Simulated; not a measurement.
# AsH: rigid scan of one bond length in Python

The task is a rigid scan of one bond length, for AsH.

Program: an electronic-structure code, driven from Python. Level of theory: CAM-B3LYP/def2-SVP. These are calculated values, not measurements.

## Step 1: Starting point

Bond lengths: As1–H2 1.495 Å.

No structure file is read: the coordinates are typed or built in the script.

## Step 2: Script

scan.py reads:

```python
"""Potential curve of AsH along one bond."""

import dft as az
from ase.data import atomic_masses, atomic_numbers
import numpy as np

BASIS_SET = "def2-SVP"
XC = "cam_b3lyp"


def main() -> None:
    geometry_ang = [
        ("As", (0.0, 0.0, 0.0)),
        ("H", (0.0, 0.0, 1.495)),
    ]
    molecule = az.Crystal.molecule()
    for symbol, xyz in geometry_ang:
        molecule = molecule.atom(symbol, xyz)

    symbols = [site.symbol for site in molecule.cartesian_sites]
    start = np.array([site.position_ang for site in molecule.cartesian_sites])
    axis = (start[1] - start[0]) / np.linalg.norm(start[1] - start[0])
    moving = [1]
    lengths, energies = [1.316, 1.375, 1.435, 1.495, 1.555, 1.615, 1.674, 1.764], []
    for length in lengths:
        xyz = start.copy()
        xyz[moving] += (length - np.linalg.norm(start[1] - start[0])) * axis
        point = az.Crystal.molecule()
        for symbol, place in zip(symbols, xyz):
            point = point.atom(symbol, place.tolist())
        model = (
            point.calculation()
            .basis(gaussian=BASIS_SET)
            .functional(XC)
            .spin("collinear", total=2)
        )
        r = model.run(threads=1).report
        energies.append(r["free_energy_ev"])
        print(f"r = {length:6.3f} A  E = {energies[-1]:.5f} eV  <S^2> = {abs(r['mean_field']['state']['spin_squared']):.3f}")

    # quartic fit about the minimum
    fit = np.polynomial.Polynomial.fit(lengths, np.array(energies) - min(energies), 4).convert()
    roots = [r.real for r in fit.deriv().roots() if abs(r.imag) < 1e-9 and fit.deriv(2)(r.real) > 0]
    r_e = min(roots, key=lambda r: abs(r - lengths[int(np.argmin(energies))]))
    print(f"minimum of the fit at {r_e:.4f} A, force constant {fit.deriv(2)(r_e):.2f} eV/A^2")
    m1, m2 = (atomic_masses[atomic_numbers[s]] for s in symbols)
    mu = m1 * m2 / (m1 + m2)
    print(f"harmonic wavenumber {521.4709 * np.sqrt(fit.deriv(2)(r_e) / mu):.0f} 1/cm, rotational constant {16.857629 / (mu * r_e ** 2):.4f} 1/cm")


if __name__ == "__main__":
    main()
```

## Step 3: The calls as engine input

The engine receives this input (first run):

```yaml
crystal:
  periodic: [false, false, false]
  atoms:
    - { symbol: As, position_ang: [0.0, 0.0, 0.0] }
    - { symbol: H, position_ang: [0.0, 0.0, 1.316] }
basis:
  gaussian:
    orbitals: def2-SVP
hamiltonian:
  xc: cam_b3lyp
magnetization:
  spin_polarized: true
  initial_magnetization: 2.0
```

## Step 4: Launch

The run is started by

```
python scan.py
```

The program printed:

```text
r =  1.316 A  E = -60851.23312 eV  <S^2> = 2.004
r =  1.375 A  E = -60851.53601 eV  <S^2> = 2.004
r =  1.435 A  E = -60851.71786 eV  <S^2> = 2.004
r =  1.495 A  E = -60851.80137 eV  <S^2> = 2.004
r =  1.555 A  E = -60851.80934 eV  <S^2> = 2.004
r =  1.615 A  E = -60851.75966 eV  <S^2> = 2.004
r =  1.674 A  E = -60851.66826 eV  <S^2> = 2.005
r =  1.764 A  E = -60851.47090 eV  <S^2> = 2.006
minimum of the fit at 1.5312 A, force constant 17.73 eV/A^2
harmonic wavenumber 2201 1/cm, rotational constant 7.2286 1/cm
```

It took 6.4 s on 1 thread of Arm Neoverse V2, shared host; peak memory 0.17 GiB.

## Step 5: What changed from run to run

The engine's inputs for some of the other runs:

Run 3, against run 1:

```diff
@@ -5 +5 @@
-    - { symbol: H, position_ang: [0.0, 0.0, 1.316] }
+    - { symbol: H, position_ang: [0.0, 0.0, 1.435] }
```

Run 7, against run 1:

```diff
@@ -5 +5 @@
-    - { symbol: H, position_ang: [0.0, 0.0, 1.316] }
+    - { symbol: H, position_ang: [0.0, 0.0, 1.674] }
```

Run 8, against run 1:

```diff
@@ -5 +5 @@
-    - { symbol: H, position_ang: [0.0, 0.0, 1.316] }
+    - { symbol: H, position_ang: [0.0, 0.0, 1.764] }
```

## Step 6: What each run gave

One row for each of the 8 runs:

| run | distance (Å) | energy from run 5 (eV) | <S²> | SCF cycles | CPU time (s) |
| --- | --- | --- | --- | --- | --- |
| 1 | 1.32 | 0.5762 | 2.00 | 14 | 0.68 |
| 2 | 1.38 | 0.2733 | 2.00 | 16 | 0.71 |
| 3 | 1.44 | 0.0915 | 2.00 | 17 | 0.72 |
| 4 | 1.50 | 0.0080 | 2.00 | 17 | 0.76 |
| 5 | 1.55 | 0.0000 | 2.00 | 17 | 0.77 |
| 6 | 1.61 | 0.0497 | 2.00 | 17 | 0.72 |
| 7 | 1.67 | 0.1411 | 2.00 | 17 | 0.73 |
| 8 | 1.76 | 0.3384 | 2.01 | 18 | 0.79 |

## Step 7: What came out

| quantity | value |
| --- | --- |
| bond length at the fit's minimum | 1.5312 Å |
| runs compared | 8 |
| range of energy | 0.576 eV |
| lowest point, distance (Å) | 1.55 |

In words: The lowest point is at 1.555 Å. At the shortest distance (1.32 Å) the energy is 0.58 eV higher, at the longest (1.76 Å) 0.34 eV. Reading the output:
- The basis set is modest, and single-reference methods fail as a bond breaks.
- The species is open-shell (spin multiplicity 3).
- The spin state was assumed, and another may lie lower.
